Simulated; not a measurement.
# PaSb (rocksalt): from the first guess to the electronic structure

Aim: bring PaSb (rocksalt) to zero pressure, then compute its bands, density of states and charges. The cell was built by placing the elements on the sites of a structure type; the runs don't test whether it is the stable form.

Method: DFT PBEsol, scalar-relativistic, plane waves, PAW.

1 further run of the same task is left out (set aside as unsound or not needed).

**1. The system as given**

Symmetry: Fm-3m, No. 225, cubic system. The conventional cell has a = 6.732 Å, b = 6.732 Å, c = 6.732 Å, α = 90.00°, β = 90.00°, γ = 90.00°. Pa (site symmetry m-3m) is surrounded by 6 Sb at 3.37 Å. Sb (site symmetry m-3m) has 6 Pa at 3.37 Å as nearest neighbours.

Structure file:

```
Pa Sb
1.0
     0.00000    3.36588    3.36588
     3.36588    0.00000    3.36588
     3.36588    3.36588    0.00000
Pa Sb
1 1
Cartesian
  3.3659 3.3659 3.3659
  0.0000 0.0000 0.0000
```

Starting moments: Pa 2.00 μB.

**2. The first run (PBEsol, 6×6×6 mesh)**

The input, input.yaml:

```yaml
crystal:
  lattice:
    - [0.0, 3.3658778445, 3.3658778445]
    - [3.3658778445, 0.0, 3.3658778445]
    - [3.3658778445, 3.3658778445, 0.0]
  atoms:
    - { symbol: Pa, position: [0.5, 0.5, 0.5], spin: 2.0 }
    - { symbol: Sb, position: [0.0, 0.0, 0.0] }
basis:
  ecutwfc: 420
  ecutrho_ratio: 4
kpoints:
  mp_grid: { grid: [6, 6, 6] }
hamiltonian:
  xc: pbesol
scf:
  occupations: { method: gaussian, width: 0.05 }
output:
  forces: true
  stress: true
  eigenvalues: true
  populations: true
magnetization:
  spin_polarized: true
```

Started as:

```bash
$ dft run input.yaml --threads 4 --pin off --max-ram 4096MiB --backend cpu --events-out ev --progress --plain --runs-dir out
```

Standard output:

```text
Warning: RAYON_NUM_THREADS=4 ignored (pool sized by the plan → 4); use --threads N
Pa: projections on atomic orbitals take those of the free atom [Xe 4f14 5d10] 5f2 6s2 6p6 6d1 7s2, of charge +0.00 (hamiltonian.pseudopotentials.projection_atoms); the dataset's partial waves leave at most 6.5e-5 of an orbital's norm unspanned inside its sphere
band count auto-derived: 24 (N_el = 28.0; filled up to band 14; 19 by the electrons, moments and atoms)
Engine: dft, aarch64-unknown-linux-gnu
Pseudopotentials: kind: paw
Pseudopotential: Pa, paw, valence charge 13, recommended cutoff 420 eV (normal), Pa.paw
Pseudopotential: Sb, paw, valence charge 15, recommended cutoff 420 eV (normal), Sb.paw
Functional definition: PBEsol
  exchange = pbesol_x
  correlation = pbesol_c
Crystal: 2 atoms, lattice volume = 76.265 Å³
Basis set: ecut = 420 eV, 1459 PW (Γ), exchange–correlation on 64×64×64 points (8 copies of the dense FFT grid, shifted against one another)
Bands: 24, of which v1, the nominal top of the filled ones, is band 14 counted from 1 (13 counted from 0)
Symmetry: 48 space group operations
Space group: Fm-3m (ITA 225), of the structure as read, at distance tolerance 4.2e-5 Å
Magnetic group: BNS 225.116 (UNI 1618), of the structure as read, at distance tolerance 4.2e-5 Å
k-points: 16 of 216
Non-local potential: Pa, projectors of the file, l = 0: 3, l = 1: 2, l = 2: 2, l = 3: 3
Non-local potential: Sb, projectors of the file, l = 0: 2, l = 1: 2, l = 2: 2, l = 3: 2
PAW form: soft (Blöchl's): semilocal exchange-correlation on the pseudo side does not see the compensation charge
PAW frozen core: Pa, regenerated for the run's functional, and the local potential with it (the file was generated under x = pbe(κ = 0.804, μ = 0.2195149727645171), c = pbe(β = 0.06672455060314922))
PAW frozen core: Sb, regenerated for the run's functional, and the local potential with it (the file was generated under x = pbe(κ = 0.804, μ = 0.2195149727645171), c = pbe(β = 0.06672455060314922))
PAW one-centre angular grid: Pa, 590 points (default); XC on 64 Gauss nodes
PAW one-centre angular grid: Sb, 590 points (default); XC on 64 Gauss nodes
Initial density: superposition of atomic densities (chi_scale 0.1, normalization cell)
Starting moments: Σ|m| = 2 μB on 1 of 2 sites
Initial wavefunctions: pseudopotential atomic-orbital guess
Functional: x = pbesol(κ = 0.804, μ = 0.12345679012345678), c = pbesol(β = 0.046)
iter 1 solved again at ethr=2.72e-3 eV; its pass at ethr=3.10e-3 eV (dr2=7.61e-1 eV) is discarded
SCF iter   1: F=—  HF=-19874.691449 eV  |F-HF|=—  |Δ(HF+E_count)|=         —  Δρ=1.85e-2 (↑1.85e-2 ↓1.07e-2)  dr2=7.59e-1  dr2_m=8.50e-2  M=1.284 μB ∫|m|=1.361 μB  β_m=0.30  ethr=2.72e-3  ⟨swp⟩=1.0  Hψ=4441  notcnv=0
Mixer restart at iter 1: flushing history
preconditioner: auto → Kerker (q_TF=auto, 2.309 Å⁻¹)  [metal: Δε(μ)=0.007 eV  Ē_g=4.756 eV  σ=0.050 eV  W_gap=0.08  n_scr=14 (ndim 8)  ℏωp=13.4 eV  f_vac=0.000  D(μ)=12.07/eV (n_scr^D=180)]
spin=Collinear: Kerker preconditioning applied to the charge; magnetization (m = ρ↑ − ρ↓) channel mixes plain (no charge-response kernel on spin).
SCF iter   2: F=—  HF=-19874.601888 eV  |F-HF|=—  |Δ(HF+E_count)|=   8.96e-2  Δρ=1.29e-2 (↑1.29e-2 ↓8.12e-3)  dr2=4.16e-1  dr2_m=3.88e-2  M=1.273 μB ∫|m|=1.353 μB  β_m=0.65  ethr=2.71e-3  ⟨swp⟩=2.0  Hψ=1027  notcnv=0
SCF iter   3: F=—  HF=-19874.534264 eV  |F-HF|=—  |Δ(HF+E_count)|=   6.76e-2  Δρ=4.83e-3 (↑4.83e-3 ↓1.63e-3)  dr2=2.20e-2  dr2_m=3.63e-3  M=1.288 μB ∫|m|=1.372 μB  β_m=0.82  ethr=1.49e-3  ⟨swp⟩=2.1  Hψ=1264  notcnv=0  defer=9
SCF iter   4: F=—  HF=-19874.606998 eV  |F-HF|=—  |Δ(HF+E_count)|=   7.27e-2  Δρ=2.83e-3 (↑2.83e-3 ↓8.56e-4)  dr2=8.81e-3  dr2_m=1.31e-3  M=1.382 μB ∫|m|=1.464 μB  β_m=0.91  ethr=7.87e-5  ⟨swp⟩=2.2  Hψ=1674  notcnv=0  defer=59
SCF iter   5: F=—  HF=-19874.624919 eV  |F-HF|=—  |Δ(HF+E_count)|=   1.79e-2  Δρ=8.03e-4 (↑8.03e-4 ↓6.22e-4)  dr2=7.93e-4  dr2_m=2.05e-4  M=1.521 μB ∫|m|=1.606 μB  β_m=0.96  ethr=3.15e-5  ⟨swp⟩=2.5  Hψ=1535  notcnv=0  defer=59
SCF iter   6: F=—  HF=-19874.625428 eV  |F-HF|=—  |Δ(HF+E_count)|=   5.10e-4  Δρ=3.87e-4 (↑3.79e-4 ↓3.87e-4)  dr2=2.40e-4  dr2_m=5.75e-5  M=1.555 μB ∫|m|=1.646 μB  β_m=0.98  ethr=2.83e-6  ⟨swp⟩=2.0  Hψ=1261  notcnv=0  defer=59
SCF iter   7: F=—  HF=-19874.625716 eV  |F-HF|=—  |Δ(HF+E_count)|=   2.88e-4  Δρ=1.36e-4 (↑1.36e-4 ↓1.21e-4)  dr2=1.58e-5  dr2_m=6.77e-6  M=1.576 μB ∫|m|=1.672 μB  β_m=0.99  ethr=8.57e-7  ⟨swp⟩=2.0  Hψ=1181  notcnv=0  defer=59
SCF iter   8: F=—  HF=-19874.625740 eV  |F-HF|=—  |Δ(HF+E_count)|=   2.45e-5  Δρ=4.24e-5 (↑4.24e-5 ↓2.86e-5)  dr2=1.25e-6  dr2_m=5.07e-7  M=1.587 μB ∫|m|=1.684 μB  β_m=0.99  ethr=5.65e-8  ⟨swp⟩=2.0  Hψ=1226  notcnv=0  defer=59
SCF iter   9: F=—  HF=-19874.625743 eV  |F-HF|=—  |Δ(HF+E_count)|=   2.63e-6  Δρ=1.22e-5 (↑1.22e-5 ↓8.57e-6)  dr2=8.00e-8  dr2_m=5.24e-8  M=1.590 μB ∫|m|=1.688 μB  β_m=1.00  ethr=4.48e-9  ⟨swp⟩=2.1  Hψ=1132  notcnv=0  defer=59
SCF iter  10: F=—  HF=-19874.625743 eV  |F-HF|=—  |Δ(HF+E_count)|=   2.99e-7  Δρ=3.23e-6 (↑3.23e-6 ↓1.74e-6)  dr2=5.36e-9  dr2_m=3.31e-9  M=1.591 μB ∫|m|=1.689 μB  β_m=1.00  ethr=2.86e-10  ⟨swp⟩=2.0  Hψ=1237  notcnv=0  defer=59
iter 11 did not close the SCF: its close was put off for a magnetic moment that had not settled (scf_convergence_deferred on its scf_iter line)
SCF iter  11: F=-19874.625743 eV  HF=-19874.625743 eV  |F-HF|=1.67e-8  |Δ(HF+E_count)|=   2.63e-8  Δρ=4.35e-6 (↑4.35e-6 ↓4.21e-7)  dr2=2.14e-8  dr2_m=3.31e-9  M=1.591 μB ∫|m|=1.689 μB  β_m=1.00  ethr=1.92e-11  ⟨swp⟩=6.8  Hψ=3121  notcnv=0
SCF iter  12: F=-19874.625743 eV  HF=-19874.625743 eV  |F-HF|=2.18e-11  |Δ(HF+E_count)|=  8.69e-10  Δρ=2.86e-7 (↑2.86e-7 ↓1.81e-7)  dr2=2.69e-11  dr2_m=3.45e-11  M=1.592 μB ∫|m|=1.689 μB  ethr=1.92e-11  ⟨swp⟩=1.6  Hψ=1944  notcnv=0
SCF 1 converged in 12 iterations: F = -19874.625743 eV  dr2 = 2.69e-11
SCF converged after 12 iterations
Magnetization: 1.5916 μB (14.7958 up, 13.2042 down)
Absolute magnetization: 1.6915 μB (∫|ρ↑−ρ↓|, with the PAW one-centre terms)
Spin contamination: 0.0086 ħ² per cell (⟨S²⟩ above its minimum at these occupations)
Per-site moments (μB) at R_I (Å): [(1.3284306856230759, 1.3884246108562501), (-0.04666569717535713, 1.3884246108562501)]
Free energy (F): -19874.625743 eV
Harris-Foulkes:  -19874.625743 eV  (|F-HF|=2.18e-11)
Internal energy: -19874.608882 eV  (E = F + TS)
E sigma→0 (E₀):  -19874.617313 eV
Entropy (-TS):   -0.016861 eV (-8.431 meV/atom)
Fermi energy:    9.911895 eV
--- Per-component energies (eV) ---
  E_band       = -238.370038
  E_kinetic    = 444.364409
  E_local      = -2320.667188  (includes V_loc(G=0)·N_el)
  E_nonlocal   = 568.494263
  E_hartree    = 971.281046
  E_xc         = -362.748496
  E_vxc        = -264.181876  (∫ρ·V_xc dr)
  E_paw        = -16789.236947  (= ΣΔE_a)
  E_vpaw       = -608.941718  (= ΣTr[D̂ρ^β])
  E_aug_tail   = 0.000002  (compensation charges beyond the density's cutoff)
  E_ewald      = -2386.585591
  E_core_change = 0.489619  (= ΣΔE_core)
  E_smearing   = -0.016861  (= −TS)
  E_closure    = 0.000000  (closes the sum)
  Σ components = -19874.625743   (vs F -19874.625743, Δ=0.00e0)
--- Forces (eV/Å), atoms counted from 1 ---
  atom   1  Pa     0.00000000     0.00000000     0.00000000
  atom   2  Sb    -0.00000000     0.00000000    -0.00000000
  max |Σ_I F_I| component: 2.71e-29 eV/Å
--- Stress (GPa, compression-positive) ---
      -13.098319      -0.000000       0.000000
       -0.000000     -13.098319       0.000000
        0.000000       0.000000     -13.098319
  P = ⅓ Tr σ = -13.0983 GPa (-130.983 kbar)
--- Band table (eV; the first three rows and the last of 32) ---
  k-point 0 ↑: bands = ["-32.9934", "-18.4999", "-18.4999", "-18.4753", "-18.4753", "-18.4753", "-9.4021", "-9.4021", "-9.4021", "0.2142", "8.7062", "8.7062", "8.7062", "9.9184", "10.0576", "10.0576", "10.0576", "10.1779", "10.1779", "10.1779", "10.6991", "10.6991", "11.3066", "11.6307"]
  k-point 1 ↑: bands = ["-32.9926", "-18.5003", "-18.5003", "-18.4752", "-18.4751", "-18.4751", "-9.4445", "-9.4032", "-9.4032", "0.4614", "7.7084", "8.3086", "8.3086", "9.7052", "9.9428", "9.9428", "10.1812", "10.2165", "10.2720", "10.2720", "10.6998", "10.6998", "11.1249", "12.7424"]
  k-point 2 ↑: bands = ["-32.9911", "-18.5012", "-18.5012", "-18.4750", "-18.4746", "-18.4746", "-9.5270", "-9.4056", "-9.4056", "1.0346", "6.2735", "7.7172", "7.7172", "9.7381", "9.8908", "9.8908", "10.1820", "10.1820", "10.1880", "10.2663", "11.4035", "11.4035", "11.5166", "14.1528"]
  k-point 15 ↓: bands = ["-32.2573", "-18.5113", "-18.5099", "-18.4849", "-18.4838", "-18.4832", "-8.8832", "-8.8425", "-8.8237", "1.0449", "7.5185", "7.6992", "8.0131", "10.0084", "10.5684", "10.7218", "10.7470", "10.7532", "10.8625", "11.0449", "11.7730", "11.9372", "12.7189", "13.1733"]
--- Löwdin populations: 2 sites ---
  site symbol       q [e]    m [muB]
     0     Pa     12.8821     1.6853
     1     Sb     15.0704    -0.1052
  spilling = 0.001697 (of n_electrons = 28.000000)
```

Run time: 2.1 s. Hardware: 4 threads of Arm Neoverse V2, shared host; peak memory 0.42 GiB.

This gives: volume 38.132 Å³/atom, pressure -13.10 GPa, metallic, moments in the atoms' spheres Pa 1.33 μB.

**3. Next volume: 36.226 Å³/atom (PBEsol, 6×6×6 mesh)**

The input, input.yaml:

```yaml
crystal:
  lattice:
    - [0.0, 3.3088180443, 3.3088180443]
    - [3.3088180443, 0.0, 3.3088180443]
    - [3.3088180443, 3.3088180443, 0.0]
  atoms:
    - { symbol: Pa, position: [0.5, 0.5, 0.5], spin: 1.46 }
    - { symbol: Sb, position: [0.0, 0.0, 0.0] }
basis:
  ecutwfc: 420
  ecutrho_ratio: 4
kpoints:
  mp_grid: { grid: [6, 6, 6] }
hamiltonian:
  xc: pbesol
scf:
  occupations: { method: gaussian, width: 0.05 }
output:
  forces: true
  stress: true
  eigenvalues: true
  populations: true
magnetization:
  spin_polarized: true
```

Started as:

```bash
$ dft run input.yaml --threads 4 --pin off --max-ram 4096MiB --backend cpu --events-out ev --progress --plain --runs-dir out
```

Standard output:

```text
Warning: RAYON_NUM_THREADS=4 ignored (pool sized by the plan → 4); use --threads N
Pa: projections on atomic orbitals take those of the free atom [Xe 4f14 5d10] 5f2 6s2 6p6 6d1 7s2, of charge +0.00 (hamiltonian.pseudopotentials.projection_atoms); the dataset's partial waves leave at most 6.5e-5 of an orbital's norm unspanned inside its sphere
band count auto-derived: 24 (N_el = 28.0; filled up to band 14; 19 by the electrons, moments and atoms)
[... 7 set-up lines as earlier in the session ...]
Crystal: 2 atoms, lattice volume = 72.452 Å³
Basis set: ecut = 420 eV, 1411 PW (Γ), exchange–correlation on 64×64×64 points (8 copies of the dense FFT grid, shifted against one another)
Bands: 24, of which v1, the nominal top of the filled ones, is band 14 counted from 1 (13 counted from 0)
[... 2 set-up lines as earlier in the session ...]
Magnetic group: BNS 225.116 (UNI 1618), of the structure as read, at distance tolerance 4.2e-5 Å
k-points: 16 of 216
[... 8 set-up lines as earlier in the session ...]
Starting moments: Σ|m| = 1.46 μB on 1 of 2 sites
[... 2 set-up lines as earlier in the session ...]
iter 1 solved again at ethr=2.56e-3 eV; its pass at ethr=3.10e-3 eV (dr2=7.16e-1 eV) is discarded
SCF iter   1: F=—  HF=-19875.057198 eV  |F-HF|=—  |Δ(HF+E_count)|=         —  Δρ=2.18e-2 (↑2.18e-2 ↓1.23e-2)  dr2=7.16e-1  dr2_m=1.33e-1  M=0.987 μB ∫|m|=1.029 μB  β_m=0.30  ethr=2.56e-3  ⟨swp⟩=1.0  Hψ=4504  notcnv=0
Mixer restart at iter 1: flushing history
preconditioner: auto → Kerker (q_TF=auto, 2.328 Å⁻¹)  [metal: Δε(μ)=0.003 eV  Ē_g=4.900 eV  σ=0.050 eV  W_gap=0.03  n_scr=14 (ndim 8)  ℏωp=13.8 eV  f_vac=0.000  D(μ)=11.36/eV (n_scr^D=168)]
spin=Collinear: Kerker preconditioning applied to the charge; magnetization (m = ρ↑ − ρ↓) channel mixes plain (no charge-response kernel on spin).
SCF iter   2: F=—  HF=-19874.952773 eV  |F-HF|=—  |Δ(HF+E_count)|=   1.04e-1  Δρ=1.47e-2 (↑1.47e-2 ↓9.09e-3)  dr2=3.92e-1  dr2_m=5.68e-2  M=1.009 μB ∫|m|=1.055 μB  β_m=0.64  ethr=2.56e-3  ⟨swp⟩=2.0  Hψ=1043  notcnv=0
SCF iter   3: F=—  HF=-19874.855787 eV  |F-HF|=—  |Δ(HF+E_count)|=   9.70e-2  Δρ=3.98e-3 (↑3.98e-3 ↓1.89e-3)  dr2=1.64e-2  dr2_m=2.13e-3  M=1.076 μB ∫|m|=1.138 μB  β_m=0.82  ethr=1.40e-3  ⟨swp⟩=2.1  Hψ=1287  notcnv=0  defer=11
SCF iter   4: F=—  HF=-19874.912403 eV  |F-HF|=—  |Δ(HF+E_count)|=   5.66e-2  Δρ=3.24e-3 (↑3.24e-3 ↓9.04e-4)  dr2=8.70e-3  dr2_m=2.05e-3  M=1.153 μB ∫|m|=1.221 μB  β_m=0.91  ethr=5.86e-5  ⟨swp⟩=2.0  Hψ=1651  notcnv=0  defer=61
SCF iter   5: F=—  HF=-19874.932432 eV  |F-HF|=—  |Δ(HF+E_count)|=   2.00e-2  Δρ=1.42e-3 (↑1.42e-3 ↓1.01e-3)  dr2=7.01e-4  dr2_m=8.81e-4  M=1.298 μB ∫|m|=1.369 μB  β_m=0.96  ethr=3.11e-5  ⟨swp⟩=2.3  Hψ=1484  notcnv=0  defer=61
SCF iter   6: F=—  HF=-19874.932452 eV  |F-HF|=—  |Δ(HF+E_count)|=   1.96e-5  Δρ=4.99e-4 (↑4.99e-4 ↓2.33e-4)  dr2=3.58e-4  dr2_m=3.50e-5  M=1.331 μB ∫|m|=1.406 μB  β_m=0.98  ethr=2.50e-6  ⟨swp⟩=2.0  Hψ=1559  notcnv=0  defer=63
SCF iter   7: F=—  HF=-19874.932790 eV  |F-HF|=—  |Δ(HF+E_count)|=   3.38e-4  Δρ=1.67e-4 (↑1.67e-4 ↓1.23e-4)  dr2=2.02e-5  dr2_m=7.06e-6  M=1.329 μB ∫|m|=1.406 μB  β_m=0.99  ethr=1.28e-6  ⟨swp⟩=2.0  Hψ=1390  notcnv=0  defer=61
SCF iter   8: F=—  HF=-19874.932810 eV  |F-HF|=—  |Δ(HF+E_count)|=   2.04e-5  Δρ=8.45e-5 (↑8.45e-5 ↓4.68e-5)  dr2=2.13e-6  dr2_m=2.46e-6  M=1.331 μB ∫|m|=1.409 μB  β_m=0.99  ethr=7.20e-8  ⟨swp⟩=2.0  Hψ=1261  notcnv=0  defer=61
SCF iter   9: F=—  HF=-19874.932812 eV  |F-HF|=—  |Δ(HF+E_count)|=   1.84e-6  Δρ=1.24e-5 (↑1.24e-5 ↓6.77e-6)  dr2=1.05e-7  dr2_m=4.59e-8  M=1.333 μB ∫|m|=1.412 μB  β_m=1.00  ethr=7.59e-9  ⟨swp⟩=2.0  Hψ=1238  notcnv=0  defer=61
SCF iter  10: F=—  HF=-19874.932812 eV  |F-HF|=—  |Δ(HF+E_count)|=   4.48e-8  Δρ=3.04e-6 (↑3.04e-6 ↓1.99e-6)  dr2=3.56e-9  dr2_m=3.23e-9  M=1.333 μB ∫|m|=1.412 μB  β_m=0.99  ethr=3.74e-10  ⟨swp⟩=2.0  Hψ=1238  notcnv=0  defer=61
SCF iter  11: F=-19874.932812 eV  HF=-19874.932812 eV  |F-HF|=4.47e-9  |Δ(HF+E_count)|=   5.45e-9  Δρ=2.27e-6 (↑2.27e-6 ↓3.26e-7)  dr2=5.79e-9  dr2_m=8.44e-10  M=1.333 μB ∫|m|=1.412 μB  ethr=1.27e-11  ⟨swp⟩=6.5  Hψ=2793  notcnv=0
SCF 1 converged in 11 iterations: F = -19874.932812 eV  dr2 = 5.79e-9
SCF converged after 11 iterations
Magnetization: 1.3331 μB (14.6666 up, 13.3334 down)
Absolute magnetization: 1.4133 μB (∫|ρ↑−ρ↓|, with the PAW one-centre terms)
Spin contamination: 0.0071 ħ² per cell (⟨S²⟩ above its minimum at these occupations)
Per-site moments (μB) at R_I (Å): [(1.1260934066811656, 1.3648874432737501), (-0.03758720813011997, 1.3648874432737501)]
Free energy (F): -19874.932812 eV
Harris-Foulkes:  -19874.932812 eV  (|F-HF|=4.47e-9)
Internal energy: -19874.916958 eV  (E = F + TS)
E sigma→0 (E₀):  -19874.924885 eV
Entropy (-TS):   -0.015854 eV (-7.927 meV/atom)
Fermi energy:    10.559752 eV
--- Per-component energies (eV) ---
  E_band       = -220.970931
  E_kinetic    = 445.741468
  E_local      = -2255.843203  (includes V_loc(G=0)·N_el)
  E_nonlocal   = 566.612673
  E_hartree    = 947.917938
  E_xc         = -364.009859
  E_vxc        = -265.801112  (∫ρ·V_xc dr)
  E_paw        = -16788.083891  (= ΣΔE_a)
  E_vpaw       = -607.515336  (= ΣTr[D̂ρ^β])
  E_aug_tail   = 0.000002  (compensation charges beyond the density's cutoff)
  E_ewald      = -2427.741706
  E_core_change = 0.489619  (= ΣΔE_core)
  E_smearing   = -0.015854  (= −TS)
  E_closure    = 0.000000  (closes the sum)
  Σ components = -19874.932812   (vs F -19874.932812, Δ=0.00e0)
--- Forces (eV/Å), atoms counted from 1 ---
  atom   1  Pa     0.00000000     0.00000000     0.00000000
  atom   2  Sb    -0.00000000     0.00000000    -0.00000000
  max |Σ_I F_I| component: 3.23e-29 eV/Å
--- Stress (GPa, compression-positive) ---
      -12.514841       0.000000      -0.000000
       -0.000000     -12.514841       0.000000
        0.000000       0.000000     -12.514841
  P = ⅓ Tr σ = -12.5148 GPa (-125.148 kbar)
--- Band table (eV; the first three rows and the last of 32) ---
  k-point 0 ↑: bands = ["-32.3107", "-17.8613", "-17.8613", "-17.8322", "-17.8322", "-17.8322", "-8.6919", "-8.6919", "-8.6919", "0.7082", "9.3012", "9.3012", "9.3012", "10.5300", "10.7101", "10.7101", "10.7101", "10.8727", "10.8727", "10.8727", "11.3933", "11.3933", "12.3166", "12.4315"]
  k-point 1 ↑: bands = ["-32.3096", "-17.8619", "-17.8619", "-17.8321", "-17.8319", "-17.8319", "-8.7449", "-8.6929", "-8.6929", "0.9838", "8.3174", "8.8949", "8.8949", "10.3134", "10.6034", "10.6034", "10.8659", "10.8765", "10.9398", "10.9398", "11.4050", "11.4050", "11.9516", "13.6011"]
  k-point 2 ↑: bands = ["-32.3076", "-17.8631", "-17.8631", "-17.8319", "-17.8312", "-17.8312", "-8.8472", "-8.6950", "-8.6950", "1.6264", "6.8317", "8.2809", "8.2809", "10.3484", "10.5517", "10.5517", "10.8329", "10.8329", "10.8841", "10.9177", "12.1519", "12.1519", "12.3254", "15.1011"]
  k-point 15 ↓: bands = ["-31.6750", "-17.8709", "-17.8688", "-17.8401", "-17.8386", "-17.8378", "-8.2954", "-8.2457", "-8.2225", "1.6160", "8.0777", "8.3053", "8.5911", "10.5408", "11.1195", "11.2646", "11.3021", "11.3285", "11.4385", "11.6198", "12.4549", "12.7145", "13.4446", "13.9151"]
--- Löwdin populations: 2 sites ---
  site symbol       q [e]    m [muB]
     0     Pa     12.9692     1.4114
     1     Sb     14.9838    -0.0878
  spilling = 0.001679 (of n_electrons = 28.000000)
```

Wall time 2 s (4 threads of Arm Neoverse V2, shared host); peak memory 0.42 GiB.

Result: volume 36.226 Å³/atom, pressure -12.51 GPa, no gap, moments in the atoms' spheres Pa 1.13 μB.

**4. Stepping to 34.415 Å³/atom (PBEsol, 6×6×6 mesh)**

The input, input.yaml:

```yaml
crystal:
  lattice:
    - [0.0, 3.2527255463, 3.2527255463]
    - [3.2527255463, 0.0, 3.2527255463]
    - [3.2527255463, 3.2527255463, 0.0]
  atoms:
    - { symbol: Pa, position: [0.5, 0.5, 0.5], spin: 1.24 }
    - { symbol: Sb, position: [0.0, 0.0, 0.0] }
basis:
  ecutwfc: 420
  ecutrho_ratio: 4
kpoints:
  mp_grid: { grid: [6, 6, 6] }
hamiltonian:
  xc: pbesol
scf:
  occupations: { method: gaussian, width: 0.05 }
output:
  forces: true
  stress: true
  eigenvalues: true
  populations: true
magnetization:
  spin_polarized: true
```

Started as:

```bash
$ dft run input.yaml --threads 4 --pin off --max-ram 4096MiB --backend cpu --events-out ev --progress --plain --runs-dir out
```

Standard output (excerpt; [...] marks lines left out):

```text
Warning: RAYON_NUM_THREADS=4 ignored (pool sized by the plan → 4); use --threads N
Pa: projections on atomic orbitals take those of the free atom [Xe 4f14 5d10] 5f2 6s2 6p6 6d1 7s2, of charge +0.00 (hamiltonian.pseudopotentials.projection_atoms); the dataset's partial waves leave at most 6.5e-5 of an orbital's norm unspanned inside its sphere
band count auto-derived: 24 (N_el = 28.0; filled up to band 14; 19 by the electrons, moments and atoms)
[...]
[... 1 set-up line as earlier in the session ...]
[...]
  atom   2  Sb    -0.00000000     0.00000000    -0.00000000
[...]
--- Stress (GPa, compression-positive) ---
      -11.375068       0.000000       0.000000
        0.000000     -11.375068      -0.000000
        0.000000       0.000000     -11.375068
  P = ⅓ Tr σ = -11.3751 GPa (-113.751 kbar)
--- Band table (eV; the first three rows and the last of 32) ---
[... band rows left out ...]
[...]
--- Löwdin populations: 2 sites ---
  site symbol       q [e]    m [muB]
     0     Pa     13.0528     1.1580
     1     Sb     14.9006    -0.0744
  spilling = 0.001666 (of n_electrons = 28.000000)
```

Wall time 2.2 s (4 threads of Arm Neoverse V2, shared host); peak memory 0.42 GiB.

In short: volume 34.415 Å³/atom, pressure -11.38 GPa, a metal on this mesh, moments in the atoms' spheres Pa 0.92 μB.

(Continued in part 2 of 3.)
